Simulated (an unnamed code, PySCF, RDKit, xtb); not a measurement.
# Isomers of CH3FO2W, a sample narrowed down

Which of a sample of isomers of CH3FO2W is the most stable in the gas at 298.15 K, and what are its properties? The sample is small against all isomers, and the most stable one of this formula need not be in it. One structure proposed beforehand is put among the starts (marked given), to see whether the search confirms or beats it.

The funnel: GFN2-xTB relaxations, single points with a density functional, relaxations at PBE0-D4/def2-SVP, harmonic vibrations, and a last energy at a higher level. All values are calculated.

1 further run of the same task is left out (set aside as unsound or not needed).

## Step 1: Possible bonding patterns

Isomers were drawn by moving bonds and hydrogen atoms under normal valences; this is a sample, not all of them. O–O, O–halogen and N–halogen bonds and N–N–N chains are not drawn. That gives 1 candidate.

```csv
label,SMILES,spin
c247,[CH3][W](=[O])(=[O])[F],singlet
```

Candidates are built by distance geometry, with a force field where one applies, in up to four conformers (letters a to d). 6 more come from a given structure, shaken or with two atoms exchanged.

## Step 2: Search with GFN2-xTB

All 10 starts are relaxed the same way. One of them, c824 (given structure shaken), in full:

start.xyz reads:

```xyz
8
c824
C     -0.834714    -0.362941     0.230959
F      0.679899     2.265521    -0.186506
O      2.251005    -0.431832     0.035395
O      0.362225    -0.649625    -2.182977
W      1.359529     0.372369    -0.744397
H     -0.543673     0.436196     2.257874
H     -1.269548    -1.329939     1.052075
H     -1.493821     0.021029     0.465631
```

Launch:

```bash
$ xtb start.xyz --gfn 2 --opt
```

Output, shortened:

```text
* xtb version 6.7.1
[...]
          :  # basis functions                  29          :
[...]
          :  # electrons                        32          :
[...]
          :  Hamiltonian                  GFN2-xTB          :
[...]
          :  net charge                          0          :
          :  unpaired electrons                  0          :
[...]
   *** convergence criteria satisfied after 39 iterations ***
[...]
   *** GEOMETRY OPTIMIZATION CONVERGED AFTER 25 ITERATIONS ***
[...]
   *** convergence criteria satisfied after 4 iterations ***
[...]
         ::                     SUMMARY                     ::
         :::::::::::::::::::::::::::::::::::::::::::::::::::::
         :: total energy             -19.059723542008 Eh    ::
         :: gradient norm              0.000319741803 Eh/a0 ::
         :: HOMO-LUMO gap              3.566880680557 eV    ::
         ::.................................................::
         :: SCC energy               -19.156962166135 Eh    ::
         :: -> isotropic ES           -0.037822539491 Eh    ::
         :: -> anisotropic ES          0.002285672946 Eh    ::
         :: -> anisotropic XC          0.002503581590 Eh    ::
         :: -> dispersion             -0.004478478111 Eh    ::
         :: repulsion energy           0.097238624127 Eh    ::
         :: add. restraining           0.000000000000 Eh    ::
         :: total charge              -0.000000000000 e     ::
         :::::::::::::::::::::::::::::::::::::::::::::::::::::
[...]
        16        2.0000           -0.4259710             -11.5913 (HOMO)
        17                         -0.2948906              -8.0244 (LUMO)
[...]
     #   Z          covCN         q      C6AA      α(0)
     1   6          3.685    -0.260    26.020     7.303
     2   9          0.759    -0.302    12.346     4.150
     3   8          0.830    -0.503    23.871     6.550
     4   8          0.830    -0.503    23.870     6.550
     5  74          3.338     1.224   374.089    42.658
     6   1          0.922     0.112     1.679     2.027
     7   1          0.923     0.123     1.591     1.973
     8   1          0.922     0.110     1.701     2.039
[...]
     #   Z sym  total        # sym  WBO       # sym  WBO       # sym  WBO
 ---------------------------------------------------------------------------
     1   6      3.896 --     5      1.056     7      0.894     6      0.891
                             8      0.885
     2   9      1.180 --     5      1.019
     3   8      2.372 --     5      2.115     4      0.118
     4   8      2.373 --     5      2.115     3      0.118
     5  74      6.548 --     4      2.115     3      2.115     1      1.056
                             2      1.019
     6   1      0.987 --     1      0.891
     7   1      0.985 --     1      0.894
     8   1      0.988 --     1      0.885
 ---------------------------------------------------------------------------
[...]
molecular dipole:
                 x           y           z       tot (Debye)
 q only:       -1.308       0.103       1.059
   full:       -1.260       1.114       0.969       4.934
molecular quadrupole (traceless):
[...]
          | TOTAL ENERGY              -19.059723542008 Eh   |
          | GRADIENT NORM               0.000319741803 Eh/α |
          | HOMO-LUMO GAP               3.566880680557 eV   |
           -------------------------------------------------
[...]
```

## Step 3: Distinct minima at GFN2-xTB

10 of the 10 relaxations converged; 6 ended on a minimum already found. 4 distinct structures remain:

```csv
label,start,SMILES after,spin,energy (kcal/mol)
c247b,drawn,[CH3][W](=[O])(=[O])[F],singlet,0.0
c736,altered,[CH3][W](=[O])(=[O])[F],singlet,0.1
c285,altered,[OH][WH]1([F])[CH][O]1 ‡,singlet,5.3
c931,altered,[CH2][WH]([O])([O])[F] ‡,triplet,52.2
```

‡ marks the bonded skeleton alone, with all bonds drawn single: no Lewis structure was assigned that passes a check against the bond lengths.

GFN2-xTB has no spin polarisation, so it can't rank spin states and is rough for open shells.

## Step 4: Screening with a density functional

A choice of the minima (the low ones first, few conformers of a pattern, up to a cap) and the lowest that fell apart get a single point at r2SCAN-D4/def2-SVP on the tight-binding geometry. The lowest singlets are also tried as triplets at the same geometry (label ending in t). The first, c736:

input.yaml reads:

```yaml
crystal:
  periodic: [false, false, false]
  atoms:
    - {symbol: C, position_ang: [-0.924192, -0.227746, 0.505038]}
    - {symbol: F, position_ang: [1.298789, 1.961580, 0.015049]}
    - {symbol: O, position_ang: [2.068432, -0.877223, 0.504420]}
    - {symbol: O, position_ang: [0.867027, -0.214243, -1.981626]}
    - {symbol: W, position_ang: [1.057277, 0.162514, -0.351320]}
    - {symbol: H, position_ang: [-1.012345, 0.305576, 1.473342]}
    - {symbol: H, position_ang: [-1.169823, -1.281611, 0.719700]}
    - {symbol: H, position_ang: [-1.746575, 0.144528, -0.132362]}
basis:
  gaussian: {orbitals: def2-SVP}
scf: {lower_state_search: "off"}
hamiltonian: {xc: r2scan, dispersion: d4}
output: {orbitals: {seedname: orbitals}}
```

Launch:

```bash
$ dft run input.yaml --threads 2 --pin off --max-ram 5220MiB --events-out events.jsonl --progress --plain --runs-dir runs
```

Output, shortened:

```text
Warning: RAYON_NUM_THREADS=2 ignored (pool sized by the plan → 2); use --threads N
Functional definition: r2SCAN
  name "r2SCAN"
[...]
1073 factors; their error is unknown
[...]
mean field -9718.00625743 eV, -357.1301428593 hartree, gradient 9.5e-6 eV, S^2 0.000000; 0 other end points of the search recorded, 0 dependent functions left out
reference -9718.00628049 eV, -357.1301437068 hartree; 24, 24 occupied and 79, 79 virtual orbitals, 1073 factors
Total energy: -9718.04518847 eV, -357.1315735488 hartree
Checks for a lower state left out: stability, starts, cluster_reference, orbital_swaps, neighbouring_geometries, increment
```

Run time: 2 s. Hardware: 2 threads of Arm Neoverse V2, shared host.

Relative energies in kcal/mol, each column from its lowest structure that stays in one piece:

| label | SMILES | spin | GFN2-xTB | r2SCAN-D4/def2-SVP |
| --- | --- | --- | --- | --- |
| c736 | [CH3][W](=[O])(=[O])[F] | singlet | 0.1 | 0.0 |
| c247b | [CH3][W](=[O])(=[O])[F] | singlet | 0.0 | 1.1 |
| c285 | [OH][WH]1([F])[CH][O]1 ‡ | singlet | 5.3 | 96.5 |
| c736t | [CH3][W](=[O])(=[O])[F] | triplet | – | 99.6 |
| c285t | [OH][WH]1([F])[CH][O]1 ‡ | triplet | – | 117.8 |
| c931 | [CH2][WH]([O])([O])[F] ‡ | triplet | 52.2 | 126.2 |

‡ marks the bonded skeleton alone, with all bonds drawn single: no Lewis structure was assigned that passes a check against the bond lengths.

## Step 5: Refinement at PBE0-D4/def2-SVP

3 candidates are relaxed at PBE0-D4/def2-SVP (chosen among the lowest in one piece). The first, c736:

input.yaml reads:

```yaml
crystal:
  periodic: [false, false, false]
  atoms:
    - symbol: C
      position_ang: [-0.924192, -0.227746, 0.505038]
    - symbol: F
      position_ang: [1.298789, 1.961580, 0.015049]
    - symbol: O
      position_ang: [2.068432, -0.877223, 0.504420]
    - symbol: O
      position_ang: [0.867027, -0.214243, -1.981626]
    - symbol: W
      position_ang: [1.057277, 0.162514, -0.351320]
    - symbol: H
      position_ang: [-1.012345, 0.305576, 1.473342]
    - symbol: H
      position_ang: [-1.169823, -1.281611, 0.719700]
    - symbol: H
      position_ang: [-1.746575, 0.144528, -0.132362]
basis:
  gaussian:
    orbitals: def2-SVP
hamiltonian:
  xc: pbe0
  dispersion: d4
scf:
  lower_state_search: off
relax:
  f_tol: 0.003
```

Launch:

```bash
$ dft run input.yaml --threads 2 --pin off --max-ram 5220MiB --events-out events.jsonl --progress --plain --runs-dir runs
```

Output, shortened:

```text
Warning: RAYON_NUM_THREADS=2 ignored (pool sized by the plan → 2); use --threads N
[...]
Functional definition: PBE0
  name "PBE0"
[...]
1092 factors; integrals over basis functions are off by at most 3.3e-4 eV
[...]
mean field -9711.81767990 eV, -356.9027168298 hartree, gradient 3.2e-6 eV, S^2 0.000000; 0 other end points of the search recorded, 0 dependent functions left out
[...]
reference -9711.81772922 eV, -356.9027186424 hartree; 24, 24 occupied and 79, 79 virtual orbitals, 1092 factors
relax step   1: F+E_penalty+E_count = -9711.95812546 eV  Δ(F+E_penalty+E_count) = +0.000e0 eV  max|allowed force component| = 2.948e0 eV/Å  Δτ_max = 0.0000 Å  (18 SCF iters, accepted)
[...]
relax step   3: F+E_penalty+E_count = -9712.20358673 eV  Δ(F+E_penalty+E_count) = -7.326e-2 eV  max|allowed force component| = 2.737e-1 eV/Å  Δτ_max = 0.0583 Å  (28 SCF iters, accepted)
[...]
Total energy: -9712.21300082 eV, -356.9172446056 hartree
Atom 0 at    -0.930218    -0.222106     0.515782 Å, force    -0.001537    -0.001059     0.000809 eV/Å
Atom 1 at     1.341080     2.040925    -0.166810 Å, force    -0.000105    -0.000473     0.000064 eV/Å
Atom 2 at     2.013637    -0.785963     0.584359 Å, force    -0.000447     0.000479    -0.000050 eV/Å
Atom 3 at     0.869745    -0.380178    -1.876656 Å, force     0.000161     0.000223     0.000059 eV/Å
Atom 4 at     0.955445     0.214776    -0.288596 Å, force     0.000198    -0.000323    -0.000487 eV/Å
Atom 5 at    -0.953421     0.068710     1.579637 Å, force    -0.000136    -0.000421    -0.001319 eV/Å
Atom 6 at    -1.152561    -1.297862     0.441897 Å, force     0.000631     0.002040     0.000209 eV/Å
Atom 7 at    -1.705116     0.335073    -0.037373 Å, force     0.001233    -0.000465     0.000713 eV/Å
Dipole moment:    -0.530391     0.197213     0.279047 e Å
Checks for a lower state left out: stability, starts, cluster_reference, orbital_swaps, neighbouring_geometries, increment
```

Wall time 19 s (2 threads of Arm Neoverse V2, shared host).

Energy change by step (eV): 0.0000, -0.1722, -0.2455, -0.2514, -0.2528, -0.2546, -0.2547, -0.2548, -0.2548.

After the run. Bond lengths: C1–W5 2.096 Å, F2–W5 1.870 Å, O3–W5 1.698 Å, O4–W5 1.698 Å, C1–H6 1.103 Å, C1–H7 1.101 Å, C1–H8 1.103 Å. Some angles: C1–W5–F2 111.3°, C1–W5–O3 103.9°, C1–W5–O4 103.9°, F2–W5–O3 114.4°, F2–W5–O4 114.4°, O3–W5–O4 107.8°, W5–C1–H6 109.5°, W5–C1–H7 111.1°, W5–C1–H8 109.5°, H6–C1–H7 108.5°.

## Step 6: Ranking at PBE0-D4/def2-SVP

| label | spin | r2SCAN-D4/def2-SVP (kcal/mol) | PBE0-D4/def2-SVP, relaxed (kcal/mol) | time | note |
| --- | --- | --- | --- | --- | --- |
| c247b | singlet | 1.1 | 0.0 | 36 s | same minimum as c736 |
| c736 | singlet | 0.0 | 0.0 | 19 s |  |
| c285 | singlet | 96.5 | 80.3 | 57 s |  |

c247b: Bond lengths: C1–W5 2.096 Å, F2–W5 1.870 Å, O3–W5 1.698 Å, O4–W5 1.698 Å, C1–H6 1.103 Å, C1–H7 1.103 Å, C1–H8 1.101 Å. Some angles: C1–W5–F2 111.3°, C1–W5–O3 103.9°, C1–W5–O4 103.9°, F2–W5–O3 114.4°, F2–W5–O4 114.4°, O3–W5–O4 107.8°, W5–C1–H6 109.5°, W5–C1–H7 109.5°, W5–C1–H8 111.1°, H6–C1–H7 109.6°.

c736: Bond lengths: C1–W5 2.096 Å, F2–W5 1.870 Å, O3–W5 1.698 Å, O4–W5 1.698 Å, C1–H6 1.103 Å, C1–H7 1.101 Å, C1–H8 1.103 Å. Some angles: C1–W5–F2 111.3°, C1–W5–O3 103.9°, C1–W5–O4 103.9°, F2–W5–O3 114.4°, F2–W5–O4 114.4°, O3–W5–O4 107.8°, W5–C1–H6 109.5°, W5–C1–H7 111.1°, W5–C1–H8 109.5°, H6–C1–H7 108.5°.

c285: Bond lengths: C1–O3 1.300 Å, C1–W5 1.890 Å, F2–W5 1.898 Å, O3–W5 2.059 Å, O4–W5 1.835 Å, W5–H6 1.687 Å, O4–H7 0.960 Å, C1–H8 1.100 Å. Some angles: C1–O3–W5 63.9°, O3–C1–W5 78.0°, C1–W5–F2 119.2°, C1–W5–O3 38.2°, C1–W5–O4 118.2°, F2–W5–O3 82.6°, F2–W5–O4 113.2°, O3–W5–O4 152.8°, O3–C1–H8 123.5°, W5–C1–H8 158.5°.

## Step 7: Are they minima? Harmonic frequencies

The lowest few in one piece go on as finalists. Harmonic vibrations at PBE0-D4/def2-SVP test each finalist and give the zero-point energy and the thermal terms. The first, c736:

input.yaml reads:

```yaml
crystal:
  periodic: [false, false, false]
  atoms:
    - {symbol: C, position_ang: [-0.930218, -0.222106, 0.515782]}
    - {symbol: F, position_ang: [1.341080, 2.040925, -0.166810]}
    - {symbol: O, position_ang: [2.013637, -0.785963, 0.584359]}
    - {symbol: O, position_ang: [0.869745, -0.380178, -1.876656]}
    - {symbol: W, position_ang: [0.955445, 0.214776, -0.288596]}
    - {symbol: H, position_ang: [-0.953421, 0.068710, 1.579637]}
    - {symbol: H, position_ang: [-1.152561, -1.297862, 0.441897]}
    - {symbol: H, position_ang: [-1.705116, 0.335073, -0.037373]}
basis:
  gaussian:
    orbitals: def2-SVP
phonons: {}
hamiltonian:
  xc: pbe0
  dispersion: d4
scf:
  lower_state_search: off
```

Launch:

```bash
$ dft run input.yaml --threads 2 --pin off --max-ram 5220MiB --events-out events.jsonl --progress --plain --runs-dir runs
```

Output, shortened:

```text
Warning: RAYON_NUM_THREADS=2 ignored (pool sized by the plan → 2); use --threads N
[... 2 set-up lines as earlier in the session ...]
[...]
1093 factors; integrals over basis functions are off by at most 3.6e-4 eV
[...]
mean field -9712.07156121 eV, -356.9120467958 hartree, gradient 4.3e-6 eV, S^2 0.000000; 0 other end points of the search recorded, 0 dependent functions left out
[...]
reference -9712.07161094 eV, -356.9120486236 hartree; 24, 24 occupied and 79, 79 virtual orbitals, 1093 factors
[...]
1093 factors; integrals over basis functions are off by at most 3.6e-4 eV
mean field -9712.07141629 eV, -356.9120414701 hartree, gradient 3.4e-6 eV, S^2 0.000000; 0 other end points of the search recorded, 0 dependent functions left out
[...]
reference -9712.07146602 eV, -356.9120432979 hartree; 24, 24 occupied and 79, 79 virtual orbitals, 1093 factors
[...]
1093 factors; integrals over basis functions are off by at most 3.6e-4 eV
[...]
Atom 1 at     1.341080     2.040925    -0.166810 Å, force    -0.000161    -0.000605     0.000074 eV/Å
Atom 2 at     2.013637    -0.785963     0.584359 Å, force    -0.000464     0.000650    -0.000192 eV/Å
Atom 3 at     0.869745    -0.380178    -1.876656 Å, force     0.000048     0.000237     0.000048 eV/Å
Atom 4 at     0.955445     0.214776    -0.288596 Å, force     0.000345    -0.000477    -0.000176 eV/Å
Atom 5 at    -0.953421     0.068710     1.579637 Å, force    -0.000159    -0.000387    -0.001323 eV/Å
Atom 6 at    -1.152561    -1.297862     0.441897 Å, force     0.000661     0.002069     0.000225 eV/Å
Atom 7 at    -1.705116     0.335073    -0.037373 Å, force     0.001226    -0.000451     0.000707 eV/Å
Dipole moment:    -0.530390     0.197212     0.279048 e Å
Vibrations: 163.91 169.24 198.84 234.57 235.34 349.56 574.54 646.90 708.14 718.22 1026.59 1066.71 1222.70 1395.29 1402.22 3043.43 3154.95 3170.45 cm⁻¹, zero-point energy 1.207706 eV
Checks for a lower state left out: stability, starts, cluster_reference, orbital_swaps, neighbouring_geometries, increment
```

Wall time 86 s (2 threads of Arm Neoverse V2, shared host).

## Step 8: Zero-point energy and free-energy terms

At 298.15 K and 1 atm, ideal gas, rigid rotor and harmonic oscillator:

```
label                    SMILES     spin  point group  lowest mode (cm⁻¹)  zero-point (kcal/mol)  G − E (kcal/mol)
 c736   [CH3][W](=[O])(=[O])[F]  singlet           Cs                 164                   27.9               7.9
 c285  [OH][WH]1([F])[CH][O]1 ‡  singlet           C1                  82                   25.7               5.0
```

Chiral structures get −RT ln 2 for their mirror image.

‡ marks the bonded skeleton alone, with all bonds drawn single: no Lewis structure was assigned that passes a check against the bond lengths.

## Step 9: Energies at the top level

Single points at CCSD(T)/def2-SVP + MP2/def2-TZVPP - MP2/def2-SVP on the refined geometries decide the order.

c736, CCSD(T)/def2-SVP:

input.yaml reads:

```yaml
basis:
  gaussian: {orbitals: def2-SVP}
crystal:
  periodic: [false, false, false]
  atoms:
    - symbol: C
      position_ang: [-0.930218, -0.222106, 0.515782]
    - symbol: F
      position_ang: [1.341080, 2.040925, -0.166810]
    - symbol: O
      position_ang: [2.013637, -0.785963, 0.584359]
    - symbol: O
      position_ang: [0.869745, -0.380178, -1.876656]
    - symbol: W
      position_ang: [0.955445, 0.214776, -0.288596]
    - symbol: H
      position_ang: [-0.953421, 0.068710, 1.579637]
    - symbol: H
      position_ang: [-1.152561, -1.297862, 0.441897]
    - symbol: H
      position_ang: [-1.705116, 0.335073, -0.037373]
correlation: {method: ccsd_t, frozen_orbitals: {C: 1, H: 0, O: 1, F: 1, W: 0}}
```

Launch:

```bash
$ dft run input.yaml --threads 2 --pin off --max-ram 5220MiB --events-out events.jsonl --progress --plain --runs-dir runs
```

Output, shortened:

```text
Warning: RAYON_NUM_THREADS=2 ignored (pool sized by the plan → 2); use --threads N
Functional definition: HF
  name "HF"
[...]
1000 factors; integrals over basis functions are off by at most 1.1e-3 eV
[...]
mean field -9660.66763977 eV, -355.0229875260 hartree, gradient 2.3e-6 eV, S^2 0.000000; 0 other end points of the search recorded, 0 dependent functions left out
4 core orbitals not correlated: weight in the atoms' cores, before any rotation towards them, 1.000 or more for the frozen orbitals, at most 0.000 for the correlated occupied ones
reference -9660.66763977 eV, -355.0229875260 hartree; 20, 20 occupied and 79, 79 virtual orbitals, 1000 factors
second order -30.13715007 eV of doubles, -0.00000000 eV of singles
cycle   1  -26.87633684 eV  change     3.3e0 eV  update   2.9e-1
[...]
cycle  12  -28.83944799 eV  change    1.9e-5 eV  update   1.3e-5
perturbative correction -1.33159373 eV, -0.0489351670 hartree
Total energy: -9690.83868150 eV, -356.1317528586 hartree
```

Run time: 15 s. Hardware: 2 threads of Arm Neoverse V2, shared host; peak memory 0.56 GiB.

## Step 10: c736 at MP2/def2-TZVPP

input.yaml reads:

```yaml
crystal:
  periodic: [false, false, false]
  atoms:
    - {symbol: C, position_ang: [-0.930218, -0.222106, 0.515782]}
    - {symbol: F, position_ang: [1.341080, 2.040925, -0.166810]}
    - {symbol: O, position_ang: [2.013637, -0.785963, 0.584359]}
    - {symbol: O, position_ang: [0.869745, -0.380178, -1.876656]}
    - {symbol: W, position_ang: [0.955445, 0.214776, -0.288596]}
    - {symbol: H, position_ang: [-0.953421, 0.068710, 1.579637]}
    - {symbol: H, position_ang: [-1.152561, -1.297862, 0.441897]}
    - {symbol: H, position_ang: [-1.705116, 0.335073, -0.037373]}
basis:
  gaussian:
    orbitals: def2-TZVPP
correlation:
  method: mp2
  frozen_orbitals: {C: 1, H: 0, O: 1, F: 1, W: 0}
```

Launch:

```bash
$ dft run input.yaml --threads 2 --pin off --max-ram 5220MiB --events-out events.jsonl --progress --plain --runs-dir runs
```

Output:

```text
Warning: RAYON_NUM_THREADS=2 ignored (pool sized by the plan → 2); use --threads N
[... 2 set-up lines as earlier in the session ...]
  exchange = exact_x
  correlation = 0
1420 factors; integrals over basis functions are off by at most 1.1e-3 eV
mean field evaluation 1: about -9659.0797 eV, gradient 8.2e1 eV
mean field evaluation 2: about -9659.3327 eV, gradient 8.3e1 eV
mean field evaluation 4: about -9671.3630 eV, gradient 9.7e0 eV
mean field evaluation 8: about -9671.6074 eV, gradient 1.2e0 eV
mean field evaluation 16: about -9671.6126 eV, gradient 2.0e-6 eV
mean field -9671.61258235 eV, -355.4252067471 hartree, gradient 2.0e-6 eV, S^2 0.000000; 0 other end points of the search recorded, 0 dependent functions left out
4 core orbitals not correlated: weight in the atoms' cores, before any rotation towards them, 1.000 or more for the frozen orbitals, at most 0.000 for the correlated occupied ones
reference -9671.61258235 eV, -355.4252067471 hartree; 20, 20 occupied and 198, 198 virtual orbitals, 1420 factors
second order -38.74819003 eV of doubles, -0.00000000 eV of singles
Total energy: -9710.36077238 eV, -356.8491764661 hartree
```

It took 4.2 s on 2 threads of Arm Neoverse V2, shared host.

(Continued in part 2 of 2.)
